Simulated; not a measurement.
# BeFe3: one candidate structure, part 2 of 4

Aim: relax BeFe3 from this start, A15 type (Pm-3n, No. 223), and see where it ends.

DFT PBE, scalar-relativistic, plane waves, PAW. Earlier steps stand in the parts before.

**3. A loose first relaxation**

The input, input.yaml:

```yaml
crystal:
  lattice:
    - [4.4337319481, 0.0, 0.0]
    - [0.0, 4.4337319481, 0.0]
    - [0.0, 0.0, 4.4337319481]
  atoms:
    - { symbol: Be, position: [0.0, 0.0, 0.0], spin: -0.18 }
    - { symbol: Be, position: [0.5, 0.5, 0.5], spin: -0.18 }
    - { symbol: Fe, position: [0.0, 0.5, 0.25], spin: 2.32 }
    - { symbol: Fe, position: [0.0, 0.5, 0.75], spin: 2.32 }
    - { symbol: Fe, position: [0.25, 0.0, 0.5], spin: 2.32 }
    - { symbol: Fe, position: [0.75, 0.0, 0.5], spin: 2.32 }
    - { symbol: Fe, position: [0.5, 0.75, 0.0], spin: 2.32 }
    - { symbol: Fe, position: [0.5, 0.25, 0.0], spin: 2.32 }
basis:
  ecutwfc: 420
kpoints:
  mp_grid: { grid: [4, 4, 4] }
hamiltonian:
  xc: pbe
scf:
  occupations: { method: gaussian, width: 0.1 }
  lower_state_search: "off"
output:
  forces: true
  stress: true
  eigenvalues: true
  populations: true
magnetization:
  spin_polarized: true
relax:
  adjacent_minimum: "off"
  f_tol: 0.04
  max_steps: 70
  cell: { stress_tol: 0.4 }
```

Started as:

```
$ dft run input.yaml --threads 1 --pin off --max-ram 2560MiB --backend cpu --events-out ev --progress --plain --runs-dir out
```

What it wrote:

```text
Warning: RAYON_NUM_THREADS=1 ignored (pool sized by the plan → 1); use --threads N
Engine: dft, aarch64-unknown-linux-gnu
Pseudopotentials: kind: paw
Pseudopotential: Be, paw, valence charge 2, recommended cutoff 420 eV (normal), Be.paw
Pseudopotential: Fe, paw, valence charge 16, recommended cutoff 420 eV (normal), Fe.paw
Functional definition: PBE
  parameter kappa = 0.804
  parameter beta = 0.06672455060314922
  exchange = pbe_x(kappa = kappa, mu = beta*pi^2/3)
  correlation = pbe_c(beta = beta)
Crystal: 8 atoms, lattice volume = 87.158 Å³
Basis set: ecut = 420 eV, 1743 PW (Γ), exchange–correlation on 60×60×60 points (8 copies of the dense FFT grid, shifted against one another)
Bands: 69, of which v1, the nominal top of the filled ones, is band 50 counted from 1 (49 counted from 0)
Symmetry: 48 space group operations
Space group: Pm-3n (ITA 223), of the structure as read, at distance tolerance 4.4e-5 Å
Magnetic group: BNS 223.104 (UNI 1606), of the structure as read, at distance tolerance 4.4e-5 Å
k-points: 10 of 64
Non-local potential: Be, projectors of the file, l = 0: 2, l = 1: 2, l = 2: 1
Non-local potential: Fe, projectors of the file, l = 0: 3, l = 1: 2, l = 2: 3, l = 3: 1
PAW form: soft (Blöchl's): semilocal exchange-correlation on the pseudo side does not see the compensation charge
PAW one-centre angular grid: Be, 110 points (default); XC on 64 Gauss nodes
PAW one-centre angular grid: Fe, 590 points (default); XC on 64 Gauss nodes
Initial density: superposition of atomic densities (chi_scale 0.1, normalization cell)
Starting moments: Σ|m| = 14.28 μB on 8 of 8 sites
Initial wavefunctions: pseudopotential atomic-orbital guess
Functional: x = pbe(κ = 0.804, μ = 0.2195149727645171), c = pbe(β = 0.06672455060314922)
iter 1 solved again at ethr=1.89e-3 eV; its pass at ethr=3.10e-3 eV (dr2=1.89e0 eV) is discarded
SCF iter   1: F=—  HF=-27068.089246 eV  |F-HF|=—  |Δ(HF+E_count)|=         —  Δρ=3.47e-2 (↑3.45e-2 ↓3.47e-2)  dr2=1.93e0  dr2_m=2.16e-1  M=11.975 μB ∫|m|=12.592 μB  β_m=0.30  ethr=1.89e-3  ⟨swp⟩=1.5  Hψ=6751  notcnv=0
preconditioner: auto → Kerker (q_TF=auto, 2.792 Å⁻¹)  [metal: Δε(μ)=0.028 eV  Ē_g=6.837 eV  σ=0.100 eV  W_gap=0.15  n_scr=26 (ndim 8)  ℏωp=28.7 eV  f_vac=0.000  D(μ)=5.64/eV (n_scr^D=56)]
spin=Collinear: Kerker preconditioning applied to the charge; magnetization (m = ρ↑ − ρ↓) channel mixes plain (no charge-response kernel on spin).
SCF iter   2: F=—  HF=-27068.094018 eV  |F-HF|=—  |Δ(HF+E_count)|=   4.77e-3  Δρ=2.15e-2 (↑1.20e-2 ↓2.15e-2)  dr2=3.64e-1  dr2_m=1.13e-1  M=12.095 μB ∫|m|=12.853 μB  β_m=1.00  ethr=1.89e-3  ⟨swp⟩=2.4  Hψ=2007  notcnv=0
SCF iter   3: F=—  HF=-27068.229760 eV  |F-HF|=—  |Δ(HF+E_count)|=   1.36e-1  Δρ=1.10e-2 (↑5.92e-3 ↓1.10e-2)  dr2=1.13e-1  dr2_m=2.93e-2  M=12.078 μB ∫|m|=13.240 μB  β_m=1.00  ethr=3.64e-4  ⟨swp⟩=2.0  Hψ=2332  notcnv=0  defer=54
SCF iter   4: F=—  HF=-27068.212174 eV  |F-HF|=—  |Δ(HF+E_count)|=   1.76e-2  Δρ=5.61e-3 (↑5.61e-3 ↓2.18e-3)  dr2=1.96e-2  dr2_m=5.15e-3  M=12.102 μB ∫|m|=13.406 μB  β_m=1.00  ethr=1.13e-4  ⟨swp⟩=2.1  Hψ=2200  notcnv=0  defer=136
SCF iter   5: F=—  HF=-27068.250349 eV  |F-HF|=—  |Δ(HF+E_count)|=   3.82e-2  Δρ=3.69e-3 (↑3.69e-3 ↓1.08e-3)  dr2=1.05e-2  dr2_m=1.88e-3  M=12.131 μB ∫|m|=13.485 μB  β_m=0.30  ethr=1.96e-5  ⟨swp⟩=1.6  Hψ=1341  notcnv=0  defer=136
Mixer restart at iter 5: flushing history
spin-set hold released at iteration 5 (site moments contracting): the magnetisation degrees of freedom join the quasi-Newton model from the next iteration; the mixer history was flushed
SCF iter   6: F=—  HF=-27068.285024 eV  |F-HF|=—  |Δ(HF+E_count)|=   3.47e-2  Δρ=3.22e-3 (↑3.22e-3 ↓7.55e-4)  dr2=5.97e-3  dr2_m=2.24e-3  M=12.153 μB ∫|m|=13.521 μB  β_m=0.65  ethr=1.05e-5  ⟨swp⟩=1.1  Hψ=1250  notcnv=0  defer=136
SCF iter   7: F=—  HF=-27068.321257 eV  |F-HF|=—  |Δ(HF+E_count)|=   3.62e-2  Δρ=1.71e-3 (↑6.87e-4 ↓1.71e-3)  dr2=6.18e-4  dr2_m=1.10e-3  M=12.224 μB ∫|m|=13.647 μB  β_m=0.82  ethr=5.97e-6  ⟨swp⟩=2.0  Hψ=2240  notcnv=0  defer=136
SCF iter   8: F=—  HF=-27068.322086 eV  |F-HF|=—  |Δ(HF+E_count)|=   8.29e-4  Δρ=1.53e-3 (↑1.53e-3 ↓2.29e-4)  dr2=1.39e-3  dr2_m=4.47e-4  M=12.246 μB ∫|m|=13.683 μB  β_m=0.80  ethr=6.18e-7  ⟨swp⟩=2.0  Hψ=2188  notcnv=0  defer=136
SCF iter   9: F=—  HF=-27068.321819 eV  |F-HF|=—  |Δ(HF+E_count)|=   2.66e-4  Δρ=1.74e-4 (↑9.24e-5 ↓1.74e-4)  dr2=4.58e-5  dr2_m=4.18e-6  M=12.256 μB ∫|m|=13.705 μB  β_m=0.78  ethr=6.18e-7  ⟨swp⟩=2.0  Hψ=2148  notcnv=0  defer=136
SCF iter  10: F=—  HF=-27068.321811 eV  |F-HF|=—  |Δ(HF+E_count)|=   8.42e-6  Δρ=1.33e-4 (↑1.33e-4 ↓6.25e-5)  dr2=1.80e-5  dr2_m=1.68e-6  M=12.259 μB ∫|m|=13.709 μB  β_m=0.89  ethr=4.58e-8  ⟨swp⟩=2.2  Hψ=2012  notcnv=0  defer=136
SCF iter  11: F=—  HF=-27068.321813 eV  |F-HF|=—  |Δ(HF+E_count)|=   2.37e-6  Δρ=7.16e-5 (↑7.16e-5 ↓3.25e-5)  dr2=5.04e-6  dr2_m=4.33e-7  M=12.259 μB ∫|m|=13.709 μB  β_m=0.82  ethr=1.80e-8  ⟨swp⟩=1.0  Hψ=1244  notcnv=0  defer=136
SCF iter  12: F=-27068.321812 eV  HF=-27068.321812 eV  |F-HF|=6.95e-8  |Δ(HF+E_count)|=   9.12e-7  Δρ=8.68e-6 (↑8.68e-6 ↓4.58e-6)  dr2=4.68e-8  dr2_m=1.69e-8  M=12.260 μB ∫|m|=13.709 μB  ethr=1.00e-10  ⟨swp⟩=8.4  Hψ=6684  notcnv=0
SCF 1 converged in 12 iterations: F = -27068.321812 eV  dr2 = 4.68e-8
relax step   1: F+E_penalty+E_count = -27068.32181240 eV  Δ(F+E_penalty+E_count) = +0.000e0 eV  max|allowed force component| = 3.355e-17 eV/Å  Δτ_max = 0.0000 Å  P = -5.072 GPa  Ω = 87.158 Å³  (12 SCF iters, dr2 threshold 1.00e-7 eV, accepted)
[... 15 lines left out ...]
relax step   2: F+E_penalty+E_count = -27068.36087030 eV  Δ(F+E_penalty+E_count) = -3.906e-2 eV  max|allowed force component| = 1.086e-16 eV/Å  Δτ_max = 0.0000 Å  P = -2.053 GPa  Ω = 85.459 Å³  energy of the carried Pulay correction = +9.172e-4 eV  (7 SCF iters, dr2 threshold 8.00e-7 eV, accepted)
[... 13 lines left out ...]
relax step   3: F+E_penalty+E_count = -27068.36840600 eV  Δ(F+E_penalty+E_count) = -7.536e-3 eV  max|allowed force component| = 8.162e-17 eV/Å  Δτ_max = 0.0000 Å  P = +0.073 GPa  Ω = 84.340 Å³  energy of the carried Pulay correction = +1.531e-3 eV  (7 SCF iters, dr2 threshold 8.00e-7 eV, accepted)
[... 11 lines left out ...]
relax step   4: F+E_penalty+E_count = -27068.36697446 eV  Δ(F+E_penalty+E_count) = +1.432e-3 eV  max|allowed force component| = 1.018e-16 eV/Å  Δτ_max = 0.0000 Å  P = +0.072 GPa  Ω = 84.340 Å³  stress off target by 7.18e-2 GPa  SCF on the basis re-selected at this cell (its energy is not comparable with the rows above)  (5 SCF iters)
basis re-selected at this cell: Δ(F+E_penalty+E_count) = +1.432e-3 eV, ΔP = -0.001 GPa vs the last step (what re-selecting the basis moved, of the pressure what is left beyond the Pulay correction that the steps carried, after the strain that the cell walked since its last selection, with what the two solves' SCF thresholds leave and, on support functions, any second-order correction that the steps lacked; it is no measure of the basis error at this ecutwfc). This SCF's stress stands 7.18e-2 GPa from its target on what of the cell is left free (relax.cell.stress_tol is 4.00e-1 GPa) and its largest allowed force component is 1.02e-16 eV/Å (relax.f_tol is 4.00e-2 eV/Å): within both
SCF converged after 5 iterations
Magnetization: 11.8879 μB (55.9440 up, 44.0560 down)
Absolute magnetization: 13.2360 μB (∫|ρ↑−ρ↓|, with the PAW one-centre terms)
Spin contamination: 0.3035 ħ² per cell (⟨S²⟩ above its minimum at these occupations)
Per-site moments (μB) at R_I (Å): [(-0.14926711216023303, 1.0112539532525209), (-0.14926711216023192, 1.0112539532525209), (2.0354682467408174, 0.9044930327952128), (2.035468246740818, 0.9044930327952128), (2.0354682467408187, 0.9044930327952128), (2.0354682467408183, 0.9044930327952128), (2.0354682467408183, 0.9044930327952128), (2.0354682467408183, 0.9044930327952128)]
Free energy (F): -27068.366974 eV
Harris-Foulkes:  -27068.366974 eV  (|F-HF|=3.64e-12)
Internal energy: -27068.334732 eV  (E = F + TS)
E sigma→0 (E₀):  -27068.350853 eV
Entropy (-TS):   -0.032243 eV (-4.030 meV/atom)
Fermi energy:    16.332995 eV
--- Per-component energies (eV) ---
  E_band       = -1432.386971
  E_kinetic    = 2151.100845
  E_local      = -14306.236798  (includes V_loc(G=0)·N_el)
  E_nonlocal   = 1317.850153
  E_hartree    = 6077.634222
  E_xc         = -747.947420
  E_vxc        = -953.931202  (∫ρ·V_xc dr)
  E_paw        = -8316.954957  (= ΣΔE_a)
  E_vpaw       = -1796.448819  (= ΣTr[D̂ρ^β])
  E_aug_tail   = 0.005272  (compensation charges beyond the density's cutoff)
  E_ewald      = -13243.786049
  E_smearing   = -0.032243  (= −TS)
  E_closure    = -0.000000  (closes the sum)
  Σ components = -27068.366974   (vs F -27068.366974, Δ=0.00e0)
--- Forces (eV/Å), atoms counted from 1 ---
  atom   1  Be     0.00000000    -0.00000000    -0.00000000
  atom   2  Be     0.00000000     0.00000000    -0.00000000
  atom   3  Fe     0.00000000     0.00000000     0.00000000
  atom   4  Fe    -0.00000000    -0.00000000    -0.00000000
  atom   5  Fe    -0.00000000     0.00000000     0.00000000
  atom   6  Fe     0.00000000    -0.00000000    -0.00000000
  atom   7  Fe     0.00000000     0.00000000     0.00000000
  atom   8  Fe    -0.00000000    -0.00000000    -0.00000000
  max |Σ_I F_I| component: 1.37e-17 eV/Å
--- Stress (GPa, compression-positive) ---
        0.071756       0.000000      -0.000000
        0.000000       0.071756      -0.000000
       -0.000000      -0.000000       0.071756
  P = ⅓ Tr σ = 0.0718 GPa (0.718 kbar)
--- Band table (eV; the first three rows and the last of 20) ---
  k-point 0 ↑: bands = ["-71.6479", "-71.6150", "-71.6150", "-71.4983", "-71.4983", "-71.4983", "-38.0964", "-38.0964", "-38.0355", "-37.7109", "-37.7109", "-37.7109", "-37.5682", "-37.5682", "-37.5682", "-37.5660", "-37.5660", "-37.5660", "-37.5255", "-37.5255", "-37.5255", "-37.2654", "-37.2654", "-37.2654", "7.4793", "11.5433", "11.8994", "11.8994", "11.9437", "11.9437", "11.9437", "12.4736", "12.5090", "12.5090", "12.5090", "13.4080", "13.5252", "13.5252", "13.5252", "13.9252", "13.9252", "13.9252", "14.0450", "14.0450", "15.3162", "15.3162", "15.3162", "15.8840", "15.8840", "15.9587", "15.9587", "15.9587", "15.9604", "15.9604", "15.9604", "18.1099", "18.1099", "18.1099", "18.1959", "18.1959", "19.6028", "22.3412", "22.3412", "22.3412", "25.0332", "25.0332", "25.0332", "25.4888", "25.4888"]
[... 3 lines left out ...]
--- Relaxed structure (3 steps of the walk, 3 accepted, 1 SCFs on fresh bases) ---
  F+E_penalty+E_count = -27068.36697446 eV   max|allowed force component| = 1.018e-16 eV/Å   (the final SCF, on the basis selected at the relaxed cell)
  cell:  # Å, volume = 84.3400 Å³
    - [4.385420765067698, -1.966053484895303e-34, 1.2839532962581572e-34]
    - [-4.5339600774116175e-34, 4.385420765067698, 0.0]
    - [3.851859888774472e-34, 0.0, 4.385420765067698]
  atoms:
    - { symbol: Be, position: [-1.5525735427837953e-35, 8.653688599122794e-36, 3.7895237656289345e-36] }
    - { symbol: Be, position: [0.49999999999999994, 0.49999999999999994, 0.49999999999999994] }
    - { symbol: Fe, position: [1.569541559644821e-35, 0.49999999999999994, 0.24999999999999997] }
    - { symbol: Fe, position: [8.455728402410848e-36, 0.49999999999999994, 0.75] }
    - { symbol: Fe, position: [0.24999999999999997, -5.944461906979121e-35, 0.49999999999999994] }
    - { symbol: Fe, position: [0.75, 5.005564974002401e-35, 0.49999999999999994] }
    - { symbol: Fe, position: [0.49999999999999994, 0.75, -5.090405058307543e-37] }
    - { symbol: Fe, position: [0.49999999999999994, 0.24999999999999997, 1.397033388224398e-35] }
--- Löwdin populations: 8 sites ---
  site symbol       q [e]    m [muB]
     0     Be      0.9239    -0.0826
     1     Be      0.9239    -0.0826
     2     Fe     15.9735     2.1098
     3     Fe     15.9735     2.1098
     4     Fe     15.9735     2.1098
     5     Fe     15.9735     2.1098
     6     Fe     15.9735     2.1098
     7     Fe     15.9735     2.1098
  spilling = 0.023111 (of n_electrons = 100.000000)
```

It took 38 s on 1 thread of Arm Neoverse V1, shared host; peak memory 0.41 GiB.

Step by step:

```
step  E - E(step 1) (eV/cell)  largest force component (eV/Å)  pressure (GPa)  volume (Å³)
   1                   0.0000                          0.0000           -5.07        87.16
   2                  -0.0391                          0.0000           -2.05        85.46
   3                  -0.0466                          0.0000            0.07        84.34
   4                  -0.0452                          0.0000            0.07        84.34
```

Step 1 is the start. Step 4 repeats the geometry before it on a plane-wave basis chosen anew for that cell, so its energy need not be comparable with the rows above.

|  | before | after | change |
| --- | --- | --- | --- |
| a (Å) | 4.434 | 4.385 | -1.1 % |
| b (Å) | 4.434 | 4.385 | -1.1 % |
| c (Å) | 4.434 | 4.385 | -1.1 % |
| volume (Å³/atom) | 10.89 | 10.54 | -3.2 % |
| shortest distance (Å) | 2.217 | 2.193 | -1.1 % |
| space group (0.01 Å) | Pm-3n | Pm-3n | same |

Forces and stress were held to the start's 48 operations: a distortion of lower symmetry was not tested.

Per atom:

```
atom  moment in the atom's sphere (μB)  Löwdin electrons
 Be1                             -0.15              0.92
 Be2                             -0.15              0.92
 Fe3                              2.04             15.97
 Fe4                              2.04             15.97
 Fe5                              2.04             15.97
 Fe6                              2.04             15.97
 Fe7                              2.04             15.97
 Fe8                              2.04             15.97
```

The Löwdin counts miss 2.31 of the 100 electrons, which the atomic orbitals do not span, so they are no charges.

(Part 2 of 4 ends here.)
